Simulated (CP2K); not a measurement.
# C2H5FNSi (SMILES C=C[Si](N)F): GFN1-xTB

What is the vertical ionisation energy of C2H5FNSi at GFN1-xTB? 

The calculation is run with CP2K 2026.2.

3 further runs of the same task are left out: 1 that didn't finish, 2 set aside as unsound or not needed.

### Step 1. The structure to begin with

The species is C2H5FNSi (10 atoms), meant as a doublet with charge 0. As SMILES, `C=C[Si](N)F`. The coordinates come from a PBE0-D4/def2-TZVP relaxation. This is one conformer, not always the lowest.

Bond lengths: C1–C2 1.333 Å, C2–Si3 1.847 Å, Si3–N4 1.701 Å, Si3–F5 1.613 Å, C1–H6 1.086 Å, C1–H7 1.086 Å, C2–H8 1.088 Å, N4–H9 1.005 Å, N4–H10 1.009 Å. Some angles: C1–C2–Si3 123.0°, C2–Si3–N4 109.0°, C2–Si3–F5 107.0°, N4–Si3–F5 114.5°, C1–C2–H8 118.8°, Si3–C2–H8 118.1°, C2–C1–H6 122.1°, C2–C1–H7 121.6°, Si3–N4–H9 122.4°, Si3–N4–H10 121.7°.

### Step 2. The energy at GFN1-xTB

Contents of molecule.xyz:

```xyz
10

C     -0.738300     1.181200    -0.941900
C     -0.674200    -0.150400    -0.917000
Si     0.666000    -1.076600    -0.046200
N      1.160300    -0.187000     1.316700
F      0.086700    -2.544300     0.286300
H     -1.512500     1.711600    -1.489100
H     -0.013900     1.795400    -0.414600
H     -1.408300    -0.721500    -1.482200
H      2.016600    -0.382500     1.806100
H      0.500900     0.322900     1.884900
```

Contents of qs.inp:

```
&GLOBAL
 PROJECT_NAME qs
 RUN_TYPE ENERGY
 PRINT_LEVEL MEDIUM
&END GLOBAL

&FORCE_EVAL
 METHOD QUICKSTEP
 &DFT
  MULTIPLICITY 2
  UKS T
  # Quickstep
  &QS
   METHOD XTB
   EPS_DEFAULT 1.0E-10
   &XTB
    GFN_TYPE 1
    CHECK_ATOMIC_CHARGES F
   &END XTB
  &END QS
  &POISSON
   PERIODIC NONE
   POISSON_SOLVER ANALYTIC
  &END POISSON
  # SCF settings
  &SCF
   SCF_GUESS ATOMIC
   EPS_SCF 1.0E-07
   MAX_SCF 150
   ADDED_MOS 8
   &DIAGONALIZATION
    ALGORITHM STANDARD
   &END DIAGONALIZATION
   &MIXING
    METHOD BROYDEN_MIXING
    ALPHA 0.2
    NBUFFER 8
   &END MIXING
   &SMEAR ON
    METHOD FERMI_DIRAC
    ELECTRONIC_TEMPERATURE [K] 300
    FIXED_MAGNETIC_MOMENT 1.0
   &END SMEAR
  &END SCF
  # extra output
  &PRINT
   &MOMENTS
    PERIODIC F
    REFERENCE COM
    MAX_MOMENT 1
   &END MOMENTS
   &MO ON
    ENERGIES T
    OCCUPATION_NUMBERS T
    NDIGITS 6
    &EACH
     QS_SCF 0
    &END EACH
    ADD_LAST NUMERIC
   &END MO
   &HIRSHFELD OFF
   &END HIRSHFELD
  &END PRINT
 &END DFT
 # atoms, cell and kinds
 &SUBSYS
  &CELL
   ABC 19.5 20.3 19.4
   PERIODIC NONE
  &END CELL
  &TOPOLOGY
   COORD_FILE_NAME molecule.xyz
   COORD_FILE_FORMAT XYZ
   &CENTER_COORDINATES
   &END CENTER_COORDINATES
  &END TOPOLOGY
 &END SUBSYS
&END FORCE_EVAL
```

Started as:

```
OMP_NUM_THREADS=1 cp2k.psmp qs.inp > qs.out
```

The log of the run:

```text
CP2K| version string:                                       CP2K version 2026.2
[...]
 GLOBAL| Method name                                                        CP2K
[...]
 GLOBAL| Run type                                                         ENERGY
[...]
                             - Atoms:                                         10
[...]
                             - Spherical basis functions:                     35
[...]
 Number of electrons:                                                         15
[...]
     1 NoMix/Diag. 0.20E+00    0.0     0.25034739       -17.0533811708 -1.71E+01
[...]
    85 Broy./Diag. 0.20E+00    0.0     0.00000007       -17.1193356813  1.87E-07
  *** SCF run converged in    85 steps ***
[...]
  Fermi energy:                                                -0.31549122731614
[...]
 TB_DIPOLE| Moment [Debye]          0.94613690       1.57786666       0.35965409
 TB_DIPOLE| Derivative [a.u.]       0.00000000       0.00000000       0.00000000
[...]
 ENERGY| Total FORCE_EVAL ( QS ) energy [hartree]            -17.119335681251972
[...]
```

It took 0.42 s on 1 thread of Arm Neoverse V2, shared host.

### Step 3. The singlet cation, same level

molecule.xyz is that of step 2.

Contents of mol.inp:

```
&GLOBAL
  PROJECT_NAME mol
  RUN_TYPE ENERGY
  PRINT_LEVEL MEDIUM
&END GLOBAL

&FORCE_EVAL
  METHOD QS
  &DFT
    CHARGE 1
    # Quickstep
    &QS
      METHOD XTB
      EPS_DEFAULT 1.0E-10
      &XTB
        GFN_TYPE 1
        CHECK_ATOMIC_CHARGES F
      &END XTB
    &END QS
    &POISSON
      PERIODIC NONE
      POISSON_SOLVER ANALYTIC
    &END POISSON
    &SCF
      SCF_GUESS ATOMIC
      EPS_SCF 1.0E-07
      MAX_SCF 150
      ADDED_MOS 8
      &DIAGONALIZATION
        ALGORITHM STANDARD
      &END DIAGONALIZATION
      &MIXING
        METHOD BROYDEN_MIXING
        ALPHA 0.2
        NBUFFER 8
      &END MIXING
      &SMEAR ON
        METHOD FERMI_DIRAC
        ELECTRONIC_TEMPERATURE [K] 300
      &END SMEAR
    &END SCF
    # extra output
    &PRINT
      &MOMENTS
        PERIODIC F
        REFERENCE COM
        MAX_MOMENT 1
      &END MOMENTS
      &MO ON
        ENERGIES T
        OCCUPATION_NUMBERS T
        NDIGITS 6
        &EACH
          QS_SCF 0
        &END EACH
        ADD_LAST NUMERIC
      &END MO
      &HIRSHFELD OFF
      &END HIRSHFELD
    &END PRINT
  &END DFT
  # structure
  &SUBSYS
    # vacuum box
    &CELL
      ABC 19.5 20.3 19.4
      PERIODIC NONE
    &END CELL
    &TOPOLOGY
      COORD_FILE_NAME molecule.xyz
      COORD_FILE_FORMAT XYZ
      &CENTER_COORDINATES
      &END CENTER_COORDINATES
    &END TOPOLOGY
  &END SUBSYS
&END FORCE_EVAL
```

Started as:

```
OMP_NUM_THREADS=1 cp2k.psmp mol.inp > mol.out
```

The log of the run:

```text
CP2K| version string:                                       CP2K version 2026.2
[...]
 GLOBAL| Method name                                                        CP2K
[...]
 GLOBAL| Run type                                                         ENERGY
[...]
                             - Atoms:                                         10
[...]
                             - Spherical basis functions:                     35
[...]
 Number of electrons:                                                         28
[...]
     1 NoMix/Diag. 0.20E+00    0.0     1.26697522       -16.5025121301 -1.65E+01
[...]
    74 Broy./Diag. 0.20E+00    0.0     6.8834E-09       -16.6921966389 -3.27E-07
  *** SCF run converged in    74 steps ***
[...]
  Fermi energy:                                                -0.57517573201717
[...]
 TB_DIPOLE| Moment [Debye]          0.70927978       3.16141110       0.13429612
 TB_DIPOLE| Derivative [a.u.]       0.00000000       0.00000000       0.00000000
[...]
 ENERGY| Total FORCE_EVAL ( QS ) energy [hartree]            -16.692196638863418
[...]
```

Wall time 0.32 s (1 thread of Arm Neoverse V2, shared host).

### Step 4. Summary of results

Level: GFN1-xTB.

| quantity | value |
| --- | --- |
| doublet C2H5FNSi: total energy | -17.11934 Eh |
| doublet C2H5FNSi: dipole moment (from atomic charges alone) | 1.87 D |
| doublet C2H5FNSi: HOMO energy (highest over α and β) | -8.54 eV |
| doublet C2H5FNSi: LUMO energy (lowest over α and β) | -8.54 eV |
| doublet C2H5FNSi: dispersion energy | -8.80 kJ/mol |
| singlet cation: total energy | -16.69220 Eh |
| singlet cation: HOMO energy | -17.20 eV |
| singlet cation: LUMO energy | -14.76 eV |
| singlet cation: HOMO–LUMO gap | 2.44 eV |
| singlet cation: dispersion energy | -8.80 kJ/mol |
| vertical ionisation energy (to the singlet cation) | 11.623 eV |

In words: The vertical ionisation energy comes to 11.62 eV (268 kcal/mol). Only the singlet of the ionised species was computed; a triplet could lie lower. xTB total energies overstate such differences by several eV unless an empirical shift is taken off; none is applied here. The dipole (doublet C2H5FNSi) comes from point charges on the atoms alone, without atomic dipoles, so it is partial.
